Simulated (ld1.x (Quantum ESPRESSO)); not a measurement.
# Pseudopotential generation for Pt: PAW, PBEsol

Aim: build the potential from the settings below, then test how well it stands in for the atom: other configurations, scattering, ghost states and the plane-wave cutoff that it needs.

The numbers are computed with ld1.x (Quantum ESPRESSO) 7.5 (PBEsol, scalar-relativistic, spin-unpolarised reference atom).

### 1 The atom and the settings

Typed settings, in words:

| Item | Value |
| --- | --- |
| element | platinum (Pt, Z = 78) |
| type | PAW |
| frozen core | [Kr] 4d10 4f14 |
| valence charge | 18 |
| reference configuration | 5s2 5p6 5d9 6s1 6p0 |
| partial waves | 5s (bound): rcut 1.32, rcutus 1.78 bohr; 6s (bound): rcut 1.32, rcutus 1.78 bohr; 5p (bound): rcut 2.04, rcutus 2.24 bohr; 6p (bound, empty): rcut 2.04, rcutus 2.24 bohr; 5d (bound): rcut 1.68, rcutus 2.14 bohr; 5d channel at 0.1 Ry: rcut 1.68, rcutus 2.14 bohr |
| local potential | all-electron potential smoothed inside 1.68 bohr (lloc = -1) |
| core correction | Bessel-smoothed model core, default radius (core density twice the valence density) |
| augmentation charge | BESSEL, radius 1.18 bohr |

The nodes and maxima of the atom's own shells, from an earlier all-electron run, set the scale for the radii.

All-electron outer shells of the reference configuration (PBEsol, scalar-relativistic, ld1.x):

| shell | level (eV) | outermost node (bohr) | outermost maximum (bohr) |
| --- | --- | --- | --- |
| 4d | -306.68 | 0.20 | 0.42 |
| 5s | -101.88 | 0.49 | 0.87 |
| 4f | -70.14 | – | 0.38 |
| 5p | -56.04 | 0.53 | 0.98 |
| 5d | -6.17 | 0.57 | 1.26 |
| 6s | -5.70 | 1.14 | 2.38 |
| 6p | -0.78 | 1.36 | 3.60 |

### 2 The generation run

Pt.in reads:

```
 &input
   title='Pt', zed=78., rel=1, dft='PBESOL', iswitch=3,
   config='[Xe] 4f14 5d9 6s1 6p0',
   nld=3, rlderiv=2.45, eminld=-9.0, emaxld=5.0, deld=0.04
 /
 &inputp
   pseudotype=3, lpaw=.true., tm=.true., lloc=-1, rcloc=1.68,
   nlcc=.true., new_core_ps=.true.,
   which_augfun='BESSEL', rmatch_augfun=1.18,
   file_pseudopw='Pt.UPF', file_wfcaegen='ae.wfc', file_wfcncgen='nc.wfc', file_beta='beta', file_chi='chi', file_wfcusgen='us.wfc'
 /
6
5S  1  0   2.00   0.00  1.32  1.78  0.0
6S  2  0   1.00   0.00  1.32  1.78  0.0
5P  2  1   6.00   0.00  2.04  2.24  0.0
6P  3  1   0.00   0.00  2.04  2.24  0.0
5D  3  2   9.00   0.00  1.68  2.14  0.0
5D  3  2   0.00   0.10  1.68  2.14  0.0
 &test
   configts(1)='5s2 5p6 5d9 6s1 6p0'
 /
```

The run is started by

```bash
$ ld1.x < Pt.in > Pt.out
```

What the program wrote to Pt.out (without the banner and most projector matrices):

```text
     Program LD1 v.7.5
     --------------------------- All-electron run ----------------------------

     Pt
     scalar relativistic calculation

     atomic number is 78.00
     dft =PBESOL   lsd =0 sic =0 latt =0  beta=0.20 tr2=1.0E-14
     Exchange-correlation= PBESOL
                           (   1   4  10   8   0   0   0)
     mesh =1277 r(mesh) =  98.81913 a.u. xmin = -7.00 dx = 0.01250
     1 Ry =  13.60569312 eV, c = 137.03599908

     n l     nl                  e(Ry)          e(Ha)          e(eV)
     1 0     1S 1( 2.00)     -5763.1273     -2881.5637    -78411.3417
     2 0     2S 1( 2.00)     -1012.4421      -506.2211    -13774.9768
     2 1     2P 1( 6.00)      -877.4235      -438.7117    -11937.9549
     3 0     3S 1( 2.00)      -237.8008      -118.9004     -3235.4442
     3 1     3P 1( 6.00)      -198.4911       -99.2456     -2700.6090
     4 0     4S 1( 2.00)       -51.0745       -25.5373      -694.9040
     4 1     4P 1( 6.00)       -38.1844       -19.0922      -519.5247
     3 2     3D 1(10.00)      -155.8772       -77.9386     -2120.8178
     5 0     5S 1( 2.00)        -7.4881        -3.7441      -101.8808
     5 1     5P 1( 6.00)        -4.1189        -2.0594       -56.0404
     4 2     4D 1(10.00)       -22.5406       -11.2703      -306.6800
     4 3     4F 1(14.00)        -5.1551        -2.5776       -70.1388
     5 2     5D 1( 9.00)        -0.4533        -0.2266        -6.1670
     6 0     6S 1( 1.00)        -0.4187        -0.2094        -5.6971
     6 1     6P 1( 0.00)        -0.0572        -0.0286        -0.7784

     final scf error:  7.2E-15 reached in  42 iterations

     Etot =  -36816.733068 Ry,  -18408.366534 Ha, -500917.171913 eV

     Ekin =   41068.331095 Ry,   20534.165548 Ha,  558763.109956 eV
     Encl =  -91511.185894 Ry,  -45755.592947 Ha,-1245073.112596 eV
     Eh   =   14324.191135 Ry,    7162.095568 Ha,  194890.548824 eV
     Exc  =    -698.069405 Ry,    -349.034702 Ha,   -9497.718098 eV

     normalization and overlap integrals

     s(1S/1S) =  1.000000  <r> =   0.0171  <r2> =    0.0004  r(max) =   0.0106
     s(2S/2S) =  1.000000  <r> =   0.0724  <r2> =    0.0062  r(max) =   0.0612
     s(2P/2P) =  1.000000  <r> =   0.0652  <r2> =    0.0052  r(max) =   0.0507
     s(3S/3S) =  1.000000  <r> =   0.1871  <r2> =    0.0401  r(max) =   0.1726
     s(3P/3P) =  1.000000  <r> =   0.1882  <r2> =    0.0411  r(max) =   0.1726
     s(4S/4S) =  1.000000  <r> =   0.4151  <r2> =    0.1945  r(max) =   0.3890
     s(4P/4P) =  1.000000  <r> =   0.4420  <r2> =    0.2221  r(max) =   0.4089
     s(3D/3D) =  1.000000  <r> =   0.1705  <r2> =    0.0340  r(max) =   0.1396
     s(5S/5S) =  1.000000  <r> =   0.9521  <r2> =    1.0177  r(max) =   0.8657
     s(5P/5P) =  1.000000  <r> =   1.1044  <r2> =    1.3820  r(max) =   0.9810
     s(4D/4D) =  1.000000  <r> =   0.4683  <r2> =    0.2536  r(max) =   0.4193
     s(4F/4F) =  1.000000  <r> =   0.5162  <r2> =    0.3248  r(max) =   0.3842
     s(5D/5D) =  1.000000  <r> =   1.6986  <r2> =    3.5132  r(max) =   1.2596
     s(6S/6S) =  1.000000  <r> =   2.9113  <r2> =    9.7729  r(max) =   2.3828
     s(6P/6P) =  1.000000  <r> =   5.0409  <r2> =   31.0227  r(max) =   3.5995

     ------------------------ End of All-electron run ------------------------

     --------------------- Generating PAW atomic setup --------------------

      Generating local potential from pseudized AE potential:
      Matching radius rcloc =   1.6800

      Local pseudo, rcloc= 1.679 Estimated cut-off energy=     9.05 Ry

      Computing core charge for nlcc:

       r > 0.75 : true rho core
      Core charge pseudized with two Bessel functions
      Integrated core pseudo-charge :  31.55
      Wfc-us  5S rcutus= 1.765  Estimated cut-off energy=    18.51 Ry
      Wfc-us  6S rcutus= 1.765  Estimated cut-off energy=    37.54 Ry
      Wfc-us  5P rcutus= 2.267  Estimated cut-off energy=    17.49 Ry
      Wfc-us  6P rcutus= 2.267  Estimated cut-off energy=    13.29 Ry
      Wfc-us  5D rcutus= 2.156  Estimated cut-off energy=    25.16 Ry
      Wfc-us  5D rcutus= 2.156  Estimated cut-off energy=    29.57 Ry

     Required augmentation: BESSEL   radius:    1.180000
     Suggested rho cutoff for augmentation:  70.91 Ry

     Estimated PAW energy = -906.062806 Ryd

     The PAW screened D coefficients
     3.92601     5.35378     0.00000     0.00000     0.00000     0.00000
     5.35378     3.37682     0.00000     0.00000     0.00000     0.00000
     0.00000     0.00000    -2.72568    -0.34519     0.00000     0.00000
     0.00000     0.00000    -0.34519     0.06176     0.00000     0.00000
     0.00000     0.00000     0.00000     0.00000    -0.30638    -0.15143
     0.00000     0.00000     0.00000     0.00000    -0.15143    -0.06913

     The PAW descreened D coefficients (US)
     3.35239    -0.61725     0.00000     0.00000     0.00000     0.00000
    -0.61725    -1.76807     0.00000     0.00000     0.00000     0.00000
     0.00000     0.00000    10.16323     2.11024     0.00000     0.00000
     0.00000     0.00000     2.11024     0.23199     0.00000     0.00000
     0.00000     0.00000     0.00000     0.00000     4.42322     2.83638
     0.00000     0.00000     0.00000     0.00000     2.83638     1.81828

     ------------------- End of pseudopotential generation -------------------

     [... the all-electron block is printed once more ...]


     Computing logarithmic derivative in   2.45852
     Computing logarithmic derivative in   2.45852
     Computing the partial wave expansion
     R is outside the sphere for l=    0 j= 0.00
     R is outside the sphere for l=    0 j= 0.00
     R is outside the sphere for l=    1 j= 0.00
     R is outside the sphere for l=    1 j= 0.00
     R is outside the sphere for l=    2 j= 0.00
     R is outside the sphere for l=    2 j= 0.00

     ---------------------- Testing the pseudopotential ----------------------

     Pt
     scalar relativistic calculation

     atomic number is 78.00   valence charge is 18.00
     dft = SLA  PW   PSX  PSC   lsd =0 sic =0 latt =0  beta=0.20 tr2=1.0E-14
     mesh =1277 r(mesh) =  98.81913 xmin = -7.00 dx = 0.01250

     n l     nl             e AE (Ry)        e PS (Ry)    De AE-PS (Ry)
     1 0     5S   1( 2.00)       -7.48810       -7.48807       -0.00003
     2 1     5P   1( 6.00)       -4.11890       -4.11886       -0.00003
     3 2     5D   1( 9.00)       -0.45326       -0.45325       -0.00001
     2 0     6S   1( 1.00)       -0.41873       -0.41873        0.00000
     3 1     6P   1( 0.00)       -0.05721       -0.05721       -0.00000

     eps = 6.2E-16  iter =  6

     Etot =  -36816.733068 Ry,  -18408.366534 Ha, -500917.171913 eV
     Etotps =  -906.062750 Ry,    -453.031375 Ha,  -12327.611728 eV

     Ekin =     413.374924 Ry,     206.687462 Ha,    5624.252354 eV
     Encl =    -824.959875 Ry,    -412.479938 Ha,  -11224.150901 eV
     Ehrt =     203.591763 Ry,     101.795881 Ha,    2770.007049 eV
     Ecxc =    -698.069561 Ry,    -349.034781 Ha,   -9497.720230 eV
     (Ecc =    -138.236009 Ry,     -69.118004 Ha,   -1880.796716 eV)

     ---------------------- End of pseudopotential test ----------------------
```

Wall time 1.7 s (1 thread, shared host). This counts the later configuration tests of the new file too.

All-electron and pseudo partial waves u(r) = r·R(r), from the program's wave files:

```tsv
r (bohr)	5d AE	5d PS	5s AE	5s PS
0.112	0.2625	0.0014	0.3634	0.2838
0.224	-0.1174	0.0107	-0.1332	0.5498
0.336	-0.3880	0.0348	-0.6812	0.7820
0.448	-0.2969	0.0779	-0.2521	0.9672
0.560	-0.0347	0.1412	0.4316	1.0968
0.672	0.2464	0.2227	0.9371	1.1669
0.784	0.4798	0.3173	1.1831	1.1787
0.896	0.6481	0.4178	1.2252	1.1379
1.008	0.7556	0.5158	1.1431	1.0544
1.120	0.8136	0.6029	1.0004	0.9403
1.232	0.8350	0.6723	0.8396	0.8090
1.344	0.8305	0.7194	0.6844	0.6733
1.456	0.8086	0.7424	0.5464	0.5442
1.568	0.7759	0.7427	0.4295	0.4296
1.680	0.7368	0.7239	0.3337	0.3338
1.792	0.6944	0.6913	0.2571	0.2571
1.904	0.6508	0.6509	0.1966	0.1966
2.016	0.6076	0.6078	0.1496	0.1496
2.128	0.5655	0.5655	0.1133	0.1133
2.240	0.5252	0.5252	0.0855	0.0855
2.352	0.4870	0.4870	0.0643	0.0643
2.464	0.4509	0.4509	0.0483	0.0483
2.576	0.4172	0.4172	0.0362	0.0362
2.688	0.3856	0.3856	0.0271	0.0271
2.800	0.3562	0.3562	0.0202	0.0202
2.912	0.3290	0.3290	0.0151	0.0151
```

### 3 Testing the new file in other configurations

Pt.test.in reads:

```
 &input
   title='Pt', zed=78., rel=1, dft='PBESOL', iswitch=2,
   config='[Xe] 4f14 5d9 6s1 6p0'
 /
 &test
   file_pseudo='Pt.UPF', nconf=8,
   configts(1)='5s2 5p6 5d9 6s1 6p0',
   configts(2)='5s2 5p6 5d9 6s0 6p0',
   configts(3)='5s2 5p6 5d8 6s0 6p0',
   configts(4)='5s2 5p6 5d7 6s0 6p0',
   configts(5)='5s2 5p5 5d9 6s1 6p0',
   configts(6)='5s2 5p6 5d8 6s1 6p1',
   configts(7)='5s2 5p6 5d9.5 6s0.5 6p0',
   configts(8)='5s2 5p6 5d8 6s1 6p0'
 /
```

The run is started by

```bash
$ ld1.x < Pt.test.in > Pt.test.out
```

Pt.test.out, the pseudopotential blocks:

```text
     ---------------------- Testing the pseudopotential ----------------------

     Pt
     scalar relativistic calculation

     atomic number is 78.00   valence charge is 18.00
     dft =SLA  PW   PSX  PSC   lsd =0 sic =0 latt =0  beta=0.20 tr2=1.0E-14
     mesh =1277 r(mesh) =  98.81913 xmin = -7.00 dx = 0.01250

     n l     nl             e AE (Ry)        e PS (Ry)    De AE-PS (Ry)
     1 0     5S   1( 2.00)       -7.48810       -7.48807       -0.00003
     2 1     5P   1( 6.00)       -4.11890       -4.11886       -0.00003
     3 2     5D   1( 9.00)       -0.45326       -0.45325       -0.00001
     2 0     6S   1( 1.00)       -0.41873       -0.41873        0.00000
     3 1     6P   1( 0.00)       -0.05721       -0.05721       -0.00000

     eps = 1.4E-16  iter =  6

     Etot =  -36816.733069 Ry,  -18408.366535 Ha, -500917.171929 eV
     Etotps =  -906.062750 Ry,    -453.031375 Ha,  -12327.611731 eV

     Ekin =     413.374923 Ry,     206.687462 Ha,    5624.252352 eV
     Encl =    -824.959875 Ry,    -412.479938 Ha,  -11224.150905 eV
     Ehrt =     203.591763 Ry,     101.795882 Ha,    2770.007051 eV
     Ecxc =    -698.069561 Ry,    -349.034781 Ha,   -9497.720230 eV
     (Ecc =    -138.236009 Ry,     -69.118004 Ha,   -1880.796716 eV)

     ---------------------- End of pseudopotential test ----------------------

     ---------------------- Testing the pseudopotential ----------------------

     Pt
     [...]
     n l     nl             e AE (Ry)        e PS (Ry)    De AE-PS (Ry)
     1 0     5S   1( 2.00)       -8.09337       -8.09234       -0.00103
     2 1     5P   1( 6.00)       -4.72801       -4.72737       -0.00064
     3 2     5D   1( 9.00)       -1.05345       -1.05340       -0.00004
     2 0     6S   1( 0.00)       -0.94766       -0.94765       -0.00001
     3 1     6P   1( 0.00)       -0.48245       -0.48252        0.00007

     eps = 9.9E-15  iter = 18

     Etot =  -36816.055030 Ry,  -18408.027515 Ha, -500907.946740 eV
     Etotps =  -905.384466 Ry,    -452.692233 Ha,  -12318.383204 eV
     dEtot_ae =       0.678039 Ry
     dEtot_ps =       0.678284 Ry,   Delta E=      -0.000245 Ry

     [...]
     ---------------------- End of pseudopotential test ----------------------

     ---------------------- Testing the pseudopotential ----------------------

     Pt
     [...]
     n l     nl             e AE (Ry)        e PS (Ry)    De AE-PS (Ry)
     1 0     5S   1( 2.00)       -9.02774       -9.02794        0.00020
     2 1     5P   1( 6.00)       -5.64983       -5.64981       -0.00002
     3 2     5D   1( 8.00)       -1.90428       -1.90433        0.00005
     2 0     6S   1( 0.00)       -1.62648       -1.62633       -0.00015
     3 1     6P   1( 0.00)       -1.04624       -1.04699        0.00075

     eps = 6.4E-15  iter = 11

     Etot =  -36814.585326 Ry,  -18407.292663 Ha, -500887.950396 eV
     Etotps =  -903.914609 Ry,    -451.957305 Ha,  -12298.384785 eV
     dEtot_ae =       2.147743 Ry
     dEtot_ps =       2.148141 Ry,   Delta E=      -0.000398 Ry

     [...]
     ---------------------- End of pseudopotential test ----------------------

     ---------------------- Testing the pseudopotential ----------------------

     Pt
     [...]
     n l     nl             e AE (Ry)        e PS (Ry)    De AE-PS (Ry)
     1 0     5S   1( 2.00)      -10.07629      -10.07963        0.00334
     2 1     5P   1( 6.00)       -6.67916       -6.68100        0.00183
     3 2     5D   1( 7.00)       -2.85146       -2.85225        0.00079
     2 0     6S   1( 0.00)       -2.37619       -2.37598       -0.00021
     3 1     6P   1( 0.00)       -1.69056       -1.69410        0.00354

     eps = 7.3E-15  iter = 14

     Etot =  -36812.215138 Ry,  -18406.107569 Ha, -500855.702347 eV
     Etotps =  -901.543586 Ry,    -450.771793 Ha,  -12266.125364 eV
     dEtot_ae =       4.517931 Ry
     dEtot_ps =       4.519165 Ry,   Delta E=      -0.001234 Ry

     [...]
     ---------------------- End of pseudopotential test ----------------------
```

4 tests gave no usable energy difference (5s2 5p5 5d9 6s1 6p0; 5s2 5p6 5d8 6s1 6p1; 5s2 5p6 5d9.5 6s0.5 6p0; 5s2 5p6 5d8 6s1 6p0); the test run stopped with "negative rho".

The tests as a table, with energies relative to 5s2 5p6 5d9 6s1 6p0.

```tsv
valence configuration	charge	ΔE all-electron (eV)	error AE − PS (meV)
5s2 5p6 5d9 6s0 6p0	+1	9.225	-3.3
5s2 5p6 5d8 6s0 6p0	+2	29.222	-5.4
5s2 5p6 5d7 6s0 6p0	+3	61.470	-17
```

### 4 Scattering by logarithmic derivatives

Taken from the files of the generation run. The phase is arctan(r·u′/u) with u = r·R, unwrapped, with energies in Ry. A pole is an energy at which the radial function vanishes at the test radius. The pseudo phase is shifted by a multiple of π to meet the all-electron one at the reference energy. Levels narrower than the energy grid can be missing from the poles. The last column is the largest difference on the grid between −1 and +1 Ry.

```tsv
channel	radius (bohr)	reference (Ry)	poles AE	poles PS	window around the reference with phases within 0.05 rad (Ry)	largest difference near zero (rad)
s	2.46	-0.42	-7.47, 2.31	-7.47, 2.32	the whole range	0.000
p	2.46	-0.06	-4.05, 4.25	-4.05, 3.70	below 4.1	0.017
d	2.46	-0.45	0.07	0.07	the whole range	0.000
```

Phases (rad) along the scan:

```tsv
E (Ry)	p AE	p PS	s AE	s PS
-9.00	1.428	1.428	1.423	1.423
-8.52	1.424	1.423	1.417	1.417
-8.04	1.419	1.418	1.409	1.409
-7.56	1.413	1.412	1.340	1.340
-7.08	1.406	1.406	-1.727	-1.727
-6.60	1.399	1.398	-1.740	-1.740
-6.12	1.389	1.389	-1.750	-1.750
-5.64	1.377	1.377	-1.760	-1.760
-5.16	1.360	1.359	-1.771	-1.771
-4.68	1.324	1.323	-1.785	-1.785
-4.20	0.433	0.427	-1.802	-1.802
-3.72	-1.729	-1.730	-1.822	-1.822
-3.24	-1.776	-1.777	-1.849	-1.849
-2.76	-1.806	-1.807	-1.885	-1.885
-2.28	-1.836	-1.838	-1.938	-1.938
-1.80	-1.874	-1.875	-2.022	-2.022
-1.32	-1.925	-1.926	-2.177	-2.177
-0.84	-2.000	-2.001	-2.534	-2.534
-0.36	-2.127	-2.127	-3.375	-3.375
0.12	-2.378	-2.378	-4.116	-4.116
0.60	-2.944	-2.952	-4.415	-4.414
1.08	-3.761	-3.784	-4.553	-4.553
1.56	-4.220	-4.244	-4.633	-4.633
2.04	-4.426	-4.450	-4.688	-4.687
2.52	-4.537	-4.563	-4.730	-4.729
3.00	-4.606	-4.636	-4.765	-4.764
3.48	-4.655	-4.691	-4.798	-4.797
3.96	-4.693	-4.738	-4.832	-4.830
4.44	-4.724	-4.784	-4.870	-4.867
4.92	-4.752	-4.837	-4.917	-4.912
```

### 5 Plane-wave convergence, by spherical Bessel functions

A separate test, outside the generator: the pseudo-atom's Hamiltonian at the reference potential is diagonalised in spherical Bessel functions j_l(qr) that vanish at 20 bohr, with q² up to the cutoff.

All-electron valence levels (Ry): 5s -7.4881, 6s -0.4187, 5p -4.1189, 6p -0.0572, 5d -0.4533. The lowest levels of each channel (Ry) by cutoff; the last column sums, over occupied levels, occupation times the distance from the level at 400 Ry. A positive value at high cutoff is not a bound level.

```tsv
cutoff (Ry)	s #1	s #2	p #1	p #2	d #1	f #1	Σ f·Δε (mRy)
8	-7.2691	-0.2912	-3.6446	-0.0533	-0.1112	0.1145	6489.9
10	-7.3873	-0.3176	-3.9923	-0.0565	-0.2469	0.1145	2919.8
15	-7.4733	-0.3574	-4.1175	-0.0571	-0.4123	0.1145	468.0
18	-7.4859	-0.3815	-4.1183	-0.0571	-0.4469	0.1145	102.4
25	-7.4873	-0.4066	-4.1187	-0.0571	-0.4528	0.1145	18.9
30	-7.4875	-0.4158	-4.1188	-0.0571	-0.4529	0.1145	7.8
40	-7.4880	-0.4183	-4.1189	-0.0571	-0.4532	0.1145	1.3
45	-7.4880	-0.4184	-4.1189	-0.0571	-0.4532	0.1145	1.0
50	-7.4880	-0.4185	-4.1189	-0.0571	-0.4532	0.1145	0.7
55	-7.4880	-0.4186	-4.1189	-0.0571	-0.4532	0.1145	0.4
60	-7.4880	-0.4187	-4.1189	-0.0571	-0.4532	0.1145	0.3
400	-7.4881	-0.4187	-4.1189	-0.0571	-0.4533	0.1145	0.0
```

The sum stays within 10 mRy from 30 Ry and within 1 mRy from 50 Ry. The sum leaves out empty levels, which can need more. Ghost test: no level below the all-electron spectrum of its channel (s, p, d, f tested).

### 6 What came out

```
                                                quantity                                                value
               cutoffs for 10 and 1 mRy, occupied levels                                      30 Ry and 50 Ry
                                            bound ghosts                                           none found
                            largest test error (AE − PS)  -17 meV, for 5s2 5p6 5d7 6s0 6p0 (4 tests unsolved)
largest phase difference near zero energy, channels read                                            0.017 rad
         lowest eigenvalue of the overlap (Bessel basis)                                            0.035 (s)
```

What this shows: The worst unpolarised test, 5s2 5p6 5d7 6s0 6p0, is off by 17 meV on 61.5 eV; by total energies transferability rates as good where solved. The test run broke off, so later configurations gave nothing; the verdict rests on few tests. By its cutoff, 30 Ry for the looser tolerance, it is soft on the atom at that tolerance. The slowest occupied level is 6s: taken alone it needs 35 Ry to come within 1 mRy, against 25 Ry for 5d. The Bessel-basis test finds no level below the valence levels. Near zero energy the phases of the channels with partial waves agree within 0.017 rad. All of this concerns the isolated atom, not yet a solid.
